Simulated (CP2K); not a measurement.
# AlSiH3F2 (SMILES [F][Al]([F])[SiH3]) at PM6

What is the vertical ionisation energy of AlSiH3F2 at PM6? 

The results are computed with CP2K 2026.2.

2 further runs of the same task are left out: 2 that didn't finish.

## 1. The structure to begin with

AlSiH3F2 has 7 atoms, charge 0, and is taken as a singlet. As SMILES, `[F][Al]([F])[SiH3]`. The shape is that of a PBE0-D4/def2-TZVP optimisation.

Bond lengths: F1–Al2 1.643 Å, Al2–F3 1.644 Å, Al2–Si4 2.431 Å, Si4–H5 1.488 Å, Si4–H6 1.486 Å, Si4–H7 1.488 Å. Angles: F1–Al2–F3 117.0°, F1–Al2–Si4 122.2°, F3–Al2–Si4 120.8°, Al2–Si4–H5 109.6°, Al2–Si4–H6 111.0°, Al2–Si4–H7 109.7°, H5–Si4–H6 109.1°, H5–Si4–H7 108.4°, H6–Si4–H7 109.1°.

## 2. Energy and gradient at PM6

Input file qs.inp:

```
&GLOBAL
  PROJECT qs
  RUN_TYPE ENERGY_FORCE
  PRINT_LEVEL MEDIUM
&END GLOBAL

&FORCE_EVAL
  METHOD QS
  &DFT
    &QS
      METHOD PM6
      EPS_DEFAULT 1.0E-10
      &SE
        &COULOMB
          CUTOFF [angstrom] 50
          RC_RANGE [angstrom] 0
        &END COULOMB
        &EXCHANGE
          CUTOFF [angstrom] 50
          RC_RANGE [angstrom] 0
        &END EXCHANGE
      &END SE
    &END QS
    &POISSON
      PERIODIC NONE
      POISSON_SOLVER ANALYTIC
    &END POISSON
    &SCF
      SCF_GUESS ATOMIC
      EPS_SCF 1.0E-07
      MAX_SCF 40
      &OT
        MINIMIZER DIIS
        PRECONDITIONER FULL_ALL
      &END OT
      &OUTER_SCF
        EPS_SCF 1.0E-07
        MAX_SCF 5
      &END OUTER_SCF
    &END SCF
    &PRINT
      &MOMENTS
        PERIODIC F
        REFERENCE COM
        MAX_MOMENT 1
      &END MOMENTS
      &MO_CUBES
        NLUMO 3
        NHOMO -1
        WRITE_CUBE F
      &END MO_CUBES
      &HIRSHFELD OFF
      &END HIRSHFELD
    &END PRINT
  &END DFT
  &SUBSYS
    &CELL
      ABC 13 14.4 14.1
      PERIODIC NONE
    &END CELL
    &COORD
      F      7.977850     6.786000     9.113000
      Al     7.483150     6.479100     7.576300
      F      7.780050     4.975200     6.983500
      Si     6.362050     8.152800     6.216000
      H      7.158750     8.413700     4.987000
      H      6.196650     9.424800     6.965900
      H      5.022150     7.650900     5.808700
    &END COORD
  &END SUBSYS
  &PRINT
    &FORCES ON
    &END FORCES
  &END PRINT
&END FORCE_EVAL
```

On the command line:

```console
$ OMP_NUM_THREADS=1 cp2k.psmp -i qs.inp > qs.out 2>&1
```

Output:

```text
CP2K| version string:                                       CP2K version 2026.2
[...]
 GLOBAL| Method name                                                        CP2K
[...]
 GLOBAL| Run type                                                   ENERGY_FORCE
[...]
                             - Atoms:                                          7
[...]
                             - Spherical basis functions:                     29
[...]
 Number of electrons:                                                         24
[...]
     1 OT DIIS     0.15E+00    0.0     0.38205015       -36.5918279168 -3.66E+01
[...]
     4 OT DIIS     0.15E+00    0.0     0.00000009       -40.9415530445 -7.34E-12
  *** SCF run converged in     4 steps ***
  Core-core repulsion energy [eV]:                           1024.39009572409054
  Core Hamiltonian energy [eV]:                             -1866.46645234823995
  Two-electron integral energy [eV]:                         -543.99991790408683
  Electronic energy [eV]:                                   -2138.46641130028320
  Total energy [eV]:                                        -1114.07631557619266
  Atomic reference energy [eV]:                              1103.10994662757230
  Heat of formation [kcal/mol]:                              -252.89049571838089
[...]
 SE_DIPOLE| Moment [Debye]          1.37267314      -2.09086422       1.62076332
 SE_DIPOLE| Derivative [a.u.]       0.00000000       0.00000000       0.00000000
 *** WARNING in qs_scf_post_se.F:140 :: Printing of MO cube files not ***
 *** implemented for Semi-Empirical method.                           ***
 ENERGY| Total FORCE_EVAL ( QS ) energy [hartree]            -40.941553044454430
 FORCES| Atomic forces [hartree/bohr]
 FORCES|   Atom     x               y               z               |f|
 FORCES|      1  7.28500517E-04 -3.69367010E-03 -1.43573207E-03   4.02929751E-03
 FORCES|      2 -5.02699167E-02  7.52153955E-02 -6.09003283E-02   1.09056271E-01
 FORCES|      3  1.35952030E-03  3.77715885E-04  3.82700804E-03   4.07884239E-03
 FORCES|      4  4.25775440E-02 -6.41814945E-02  5.10555869E-02   9.24055434E-02
 FORCES|      5  5.27990702E-03 -2.71524874E-03 -3.85993246E-04   5.94970458E-03
 FORCES|      6  2.04530185E-03  1.98109778E-04  5.53219759E-03   5.90150128E-03
 FORCES|      7 -1.72085707E-03 -5.20080785E-03  2.30726109E-03   5.94417405E-03
 FORCES| Sum     3.40005801E-16 -2.28983499E-16  8.43075609E-16
 FORCES| Total atomic force                                       9.37450730E-16
[...]
```

It took 0.97 s on 1 thread of Arm Neoverse N1, shared host; peak memory 0.14 GiB.

## 3. The doublet cation at the same level

Input file qs.inp:

```
&GLOBAL
   PROJECT_NAME qs
   RUN_TYPE ENERGY_FORCE
   PRINT_LEVEL MEDIUM
&END GLOBAL
&FORCE_EVAL
   METHOD QUICKSTEP
   &DFT
      CHARGE 1
      MULTIPLICITY 2
      UNRESTRICTED_KOHN_SHAM T
      &QS
         METHOD PM6
         EPS_DEFAULT 1.0E-10
         &SE
            &COULOMB
               CUTOFF [angstrom] 50
               RC_RANGE [angstrom] 0
            &END COULOMB
            &EXCHANGE
               CUTOFF [angstrom] 50
               RC_RANGE [angstrom] 0
            &END EXCHANGE
         &END SE
      &END QS
      &POISSON
         PERIODIC NONE
         POISSON_SOLVER ANALYTIC
      &END POISSON
      &SCF
         SCF_GUESS ATOMIC
         EPS_SCF 1.0E-07
         MAX_SCF 40
         &OT
            MINIMIZER DIIS
            PRECONDITIONER FULL_SINGLE_INVERSE
         &END OT
         &OUTER_SCF
            EPS_SCF 1.0E-07
            MAX_SCF 10
         &END OUTER_SCF
      &END SCF
      &PRINT
         &MOMENTS
            PERIODIC F
            REFERENCE COM
            MAX_MOMENT 1
         &END MOMENTS
         &MO_CUBES
            NLUMO 1
            NHOMO -1
            WRITE_CUBE F
         &END MO_CUBES
         &HIRSHFELD OFF
         &END HIRSHFELD
      &END PRINT
   &END DFT
   &SUBSYS
      &CELL
         ABC 13 14.4 14.1
         PERIODIC NONE
      &END CELL
      &COORD
         F      7.977850     6.786000     9.113000
         Al     7.483150     6.479100     7.576300
         F      7.780050     4.975200     6.983500
         Si     6.362050     8.152800     6.216000
         H      7.158750     8.413700     4.987000
         H      6.196650     9.424800     6.965900
         H      5.022150     7.650900     5.808700
      &END COORD
   &END SUBSYS
   &PRINT
      &FORCES ON
      &END FORCES
   &END PRINT
&END FORCE_EVAL
```

On the command line:

```console
$ OMP_NUM_THREADS=1 cp2k.psmp qs.inp > qs.out
```

Output:

```text
CP2K| version string:                                       CP2K version 2026.2
[...]
 GLOBAL| Method name                                                        CP2K
[...]
 GLOBAL| Run type                                                   ENERGY_FORCE
[...]
                             - Atoms:                                          7
[...]
                             - Spherical basis functions:                     29
[...]
 Number of electrons:                                                         12
[...]
     1 OT DIIS     0.80E-01    0.0     0.19406408       -36.0867712516 -3.61E+01
[...]
     6 OT DIIS     0.80E-01    0.0     0.00000006       -40.5420743276 -6.52E-12
  *** SCF run converged in     6 steps ***
  Core-core repulsion energy [eV]:                           1024.39009572409054
  Core Hamiltonian energy [eV]:                             -1823.34508118956296
  Two-electron integral energy [eV]:                         -608.50192280918736
  Electronic energy [eV]:                                   -2127.59604259415664
  Total energy [eV]:                                        -1103.20594687006587
  Atomic reference energy [eV]:                              1103.10994662757230
  Heat of formation [kcal/mol]:                                -2.21381835929907
[...]
 SE_DIPOLE| Moment [Debye]          2.64372140      -3.98712565       3.16304560
 SE_DIPOLE| Derivative [a.u.]       0.00000000       0.00000000       0.00000000
 *** WARNING in qs_scf_post_se.F:140 :: Printing of MO cube files not ***
 *** implemented for Semi-Empirical method.                           ***
 ENERGY| Total FORCE_EVAL ( QS ) energy [hartree]            -40.542074327627979
 FORCES| Atomic forces [hartree/bohr]
 FORCES|   Atom     x               y               z               |f|
 FORCES|      1 -1.28444099E-02  5.00591258E-03 -2.82479495E-02   3.14322236E-02
 FORCES|      2 -3.46660277E-03  4.56517293E-03 -4.89614268E-03   7.53859083E-03
 FORCES|      3 -1.00265746E-02  2.93137702E-02  7.52325562E-04   3.09902455E-02
 FORCES|      4  4.06807879E-03 -6.37936785E-03  4.62772781E-03   8.86912982E-03
 FORCES|      5  1.23690373E-02 -1.11277660E-02  5.46113129E-03   1.75112597E-02
 FORCES|      6  7.41272441E-03 -6.74870138E-03  1.30445236E-02   1.64515364E-02
 FORCES|      7  2.48774681E-03 -1.46290205E-02  9.25838398E-03   1.74904202E-02
 FORCES| Sum     2.35922393E-16 -1.52655666E-16  4.82253126E-16
 FORCES| Total atomic force                                       5.58149806E-16
[...]
```

It took 3.3 s on 1 thread of Arm Neoverse N1, shared host; peak memory 0.14 GiB.

## 4. Results

Level: PM6.

| quantity | value |
| --- | --- |
| singlet AlSiH3F2: total energy | -40.94155 Eh |
| singlet AlSiH3F2: dipole moment | 2.98 D |
| singlet AlSiH3F2: heat of formation at this unrelaxed shape | -252.9 kcal/mol |
| singlet AlSiH3F2: largest force on an atom | 5.608 eV/Å |
| doublet cation: total energy | -40.54207 Eh |
| doublet cation: heat of formation at this unrelaxed shape | -2.2 kcal/mol |
| doublet cation: largest force on an atom | 1.616 eV/Å |
| vertical ionisation energy (to the doublet cation) | 10.870 eV |

What this shows: Removing an electron at fixed nuclei costs 10.87 eV (1049 kJ/mol). The largest force (singlet AlSiH3F2) is 5.61 eV/Å: the shape isn't a stationary point for this species at this level.
